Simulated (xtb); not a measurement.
**C2H8GeN (SMILES C[N](C)[GeH2]) at GFN2-xTB**

What is the energy change on altering one bond length of C2H8GeN at GFN2-xTB? 

The calculation is run with xtb 6.7.1.

13 further runs of the same task are left out: 13 set aside as unsound or not needed.

## (1) The molecule

C2H8GeN has 12 atoms, charge 0, and is taken as a doublet. As SMILES, `C[N](C)[GeH2]`. The shape comes from GFN2-xTB, which is rough for such elements, and wasn't checked as a minimum. This is one conformer, not always the lowest.

Bond lengths: C1–N2 1.432 Å, N2–C3 1.432 Å, N2–Ge4 1.866 Å, C1–H5 1.089 Å, C1–H6 1.095 Å, C1–H7 1.098 Å, C3–H8 1.098 Å, C3–H9 1.089 Å, C3–H10 1.095 Å, Ge4–H11 1.573 Å, Ge4–H12 1.573 Å. Some angles: C1–N2–C3 113.1°, C1–N2–Ge4 120.9°, C3–N2–Ge4 120.9°, N2–C1–H5 109.1°, N2–C1–H6 110.1°, N2–C1–H7 112.1°, N2–C3–H8 112.1°, N2–C3–H9 109.2°, N2–C3–H10 110.1°, N2–Ge4–H11 94.4°.

## (2) Energy and gradient at GFN2-xTB

Contents of struc.xyz:

```xyz
12
C2H8GeN
C     -0.21932     1.25264    -0.51233
N     -0.01308    -0.09399    -0.07024
C      0.56744    -0.17329     1.23689
Ge    -1.04339    -1.49446    -0.74710
H     -0.70282     1.23782    -1.48775
H      0.74197     1.76891    -0.60525
H     -0.83897     1.82742     0.18788
H     -0.02707     0.36467     1.98648
H      0.64806    -1.21889     1.53029
H      1.57015     0.26680     1.23003
H     -0.74270    -1.15040    -2.25199
H      0.05972    -2.58724    -0.49691
```

Command:

```bash
$ xtb --grad -c 0 --uhf 1 -- struc.xyz > run.log 2> xtb.err
```

Output:

```text
* xtb version 6.7.1
[...]
          :  # basis functions                  30          :
[...]
          :  # electrons                        25          :
[...]
          :  Hamiltonian                  GFN2-xTB          :
[...]
          :  net charge                          0          :
          :  unpaired electrons                  1          :
[...]
   *** convergence criteria satisfied after 13 iterations ***
[...]
         ::                     SUMMARY                     ::
         :::::::::::::::::::::::::::::::::::::::::::::::::::::
         :: total energy             -13.170995800372 Eh    ::
         :: gradient norm              0.000438615599 Eh/a0 ::
         :: HOMO-LUMO gap              5.055281094833 eV    ::
         ::.................................................::
         :: SCC energy               -13.307038616970 Eh    ::
         :: -> isotropic ES            0.001952666214 Eh    ::
         :: -> anisotropic ES          0.003293607503 Eh    ::
         :: -> anisotropic XC          0.007728630426 Eh    ::
         :: -> dispersion             -0.006860691920 Eh    ::
         :: repulsion energy           0.136042816597 Eh    ::
         :: add. restraining           0.000000000000 Eh    ::
         :: total charge              -0.000000000000 e     ::
         :::::::::::::::::::::::::::::::::::::::::::::::::::::
[...]
        13        1.0000           -0.3255790              -8.8595 (HOMO)
        14                         -0.1398008              -3.8042 (LUMO)
[...]
     #   Z          covCN         q      C6AA      α(0)
     1   6          3.729    -0.024    21.102     6.558
     2   7          2.646    -0.187    25.057     7.434
     3   6          3.730    -0.024    21.101     6.558
     4  32          2.717     0.143   218.136    28.796
     5   1          0.925     0.047     2.361     2.403
     6   1          0.924     0.040     2.452     2.449
     7   1          0.924     0.027     2.636     2.539
     8   1          0.924     0.027     2.636     2.539
     9   1          0.925     0.047     2.363     2.404
    10   1          0.924     0.040     2.452     2.449
    11   1          0.914    -0.067     4.548     3.336
    12   1          0.914    -0.067     4.536     3.331
[...]
molecular dipole:
                 x           y           z       tot (Debye)
 q only:       -0.082       0.318       0.298
   full:        0.035       0.706       0.563       2.297
molecular quadrupole (traceless):
[...]
          | TOTAL ENERGY              -13.170995800372 Eh   |
          | GRADIENT NORM               0.000438615599 Eh/α |
          | HOMO-LUMO GAP               5.055281094833 eV   |
           -------------------------------------------------
[...]
```

Standard error:

```text
normal termination of xtb
```

Run time: 0.026 s. Hardware: 1 thread of Arm Neoverse V1, shared host.

## (3) The distorted shape

Contents of coord:

```
$coord
     -0.982950492355      2.117632764434     -0.964274329065  c
     -0.593213376412     -0.427129126771     -0.128845306629  n
      0.503810433456     -0.576984408454      2.341272402653  c
     -2.540217099875     -3.073633872525     -1.407925331343  ge
     -1.896633073611      2.089627023267     -2.807550985548  h
      0.833624333987      3.093241670795     -1.139867680565  h
     -2.153919285479      3.203809546346      0.358930800659  h
     -0.619650644895      0.439612657550      3.757792208411  h
      0.656160153623     -2.552882044362      2.895718047618  h
      2.967153474581      0.504178930050      2.324419825073  h
     -1.971995351461     -2.423454702087     -4.251755279032  h
     -0.455641314539     -5.138688786994     -0.935134752223  h
$end
```

Command:

```bash
$ xtb --uhf 1 --grad --gfn 2 -P 1 -- coord | tee out.txt
```

Output:

```text
* xtb version 6.7.1
[...]
          :  # basis functions                  30          :
[...]
          :  # electrons                        25          :
[...]
          :  Hamiltonian                  GFN2-xTB          :
[...]
          :  net charge                          0          :
          :  unpaired electrons                  1          :
[...]
   *** convergence criteria satisfied after 14 iterations ***
[...]
         ::                     SUMMARY                     ::
         :::::::::::::::::::::::::::::::::::::::::::::::::::::
         :: total energy             -13.139913969421 Eh    ::
         :: gradient norm              0.087168839698 Eh/a0 ::
         :: HOMO-LUMO gap              4.923270871604 eV    ::
         ::.................................................::
         :: SCC energy               -13.260717673977 Eh    ::
         :: -> isotropic ES            0.001210785895 Eh    ::
         :: -> anisotropic ES          0.003885538545 Eh    ::
         :: -> anisotropic XC          0.008919443227 Eh    ::
         :: -> dispersion             -0.007275771602 Eh    ::
         :: repulsion energy           0.120803704557 Eh    ::
         :: add. restraining           0.000000000000 Eh    ::
         :: total charge              -0.000000000000 e     ::
         :::::::::::::::::::::::::::::::::::::::::::::::::::::
[...]
        13        1.0000           -0.3303264              -8.9886 (HOMO)
        14                         -0.1493995              -4.0654 (LUMO)
[...]
     #   Z          covCN         q      C6AA      α(0)
     1   6          3.729    -0.025    21.111     6.559
     2   7          2.646    -0.180    24.910     7.413
     3   6          3.279    -0.002    26.641     8.307
     4  32          2.717     0.146   218.052    28.791
     5   1          0.925     0.047     2.355     2.400
     6   1          0.924     0.044     2.397     2.421
     7   1          0.924     0.028     2.615     2.529
     8   1          0.924     0.035     2.515     2.480
     9   1          0.925     0.053     2.286     2.365
    10   1          0.474    -0.020     5.666     4.118
    11   1          0.914    -0.063     4.416     3.287
    12   1          0.914    -0.063     4.439     3.295
[...]
molecular dipole:
                 x           y           z       tot (Debye)
 q only:       -0.250       0.248       0.225
   full:       -0.143       0.625       0.484       2.042
molecular quadrupole (traceless):
[...]
          | TOTAL ENERGY              -13.139913969421 Eh   |
          | GRADIENT NORM               0.087168839698 Eh/α |
          | HOMO-LUMO GAP               4.923270871604 eV   |
           -------------------------------------------------
[...]
```

Standard error:

```text
normal termination of xtb
```

Wall time 0.026 s (1 thread of Arm Neoverse V1, shared host).

## (4) Summary of results

At GFN2-xTB:

```
                                                          quantity          value
                                         first shape: total energy   -13.17100 Eh
                                        first shape: dipole moment         2.30 D
                          first shape: HOMO energy (partly filled)       -8.86 eV
                                          first shape: LUMO energy       -3.80 eV
                                    first shape: dispersion energy  -18.01 kJ/mol
                             first shape: largest force on an atom     0.011 eV/Å
                       first shape: mean polarisability (D4 model)     70.8 bohr³
                                     distorted shape: total energy   -13.13991 Eh
                                    distorted shape: dipole moment         2.04 D
                      distorted shape: HOMO energy (partly filled)       -8.99 eV
                                      distorted shape: LUMO energy       -4.07 eV
                                distorted shape: dispersion energy  -19.10 kJ/mol
                         distorted shape: largest force on an atom     3.643 eV/Å
                   distorted shape: mean polarisability (D4 model)     74.0 bohr³
energy change with the C3–H10 bond stretched from 1.095 to 1.424 Å       0.846 eV
```

With the C3–H10 bond stretched from 1.095 to 1.424 Å the energy rises by 0.85 eV (81.6 kJ/mol). Mulliken charges (first shape) run from -0.19 on N2 to +0.14 on Ge4.
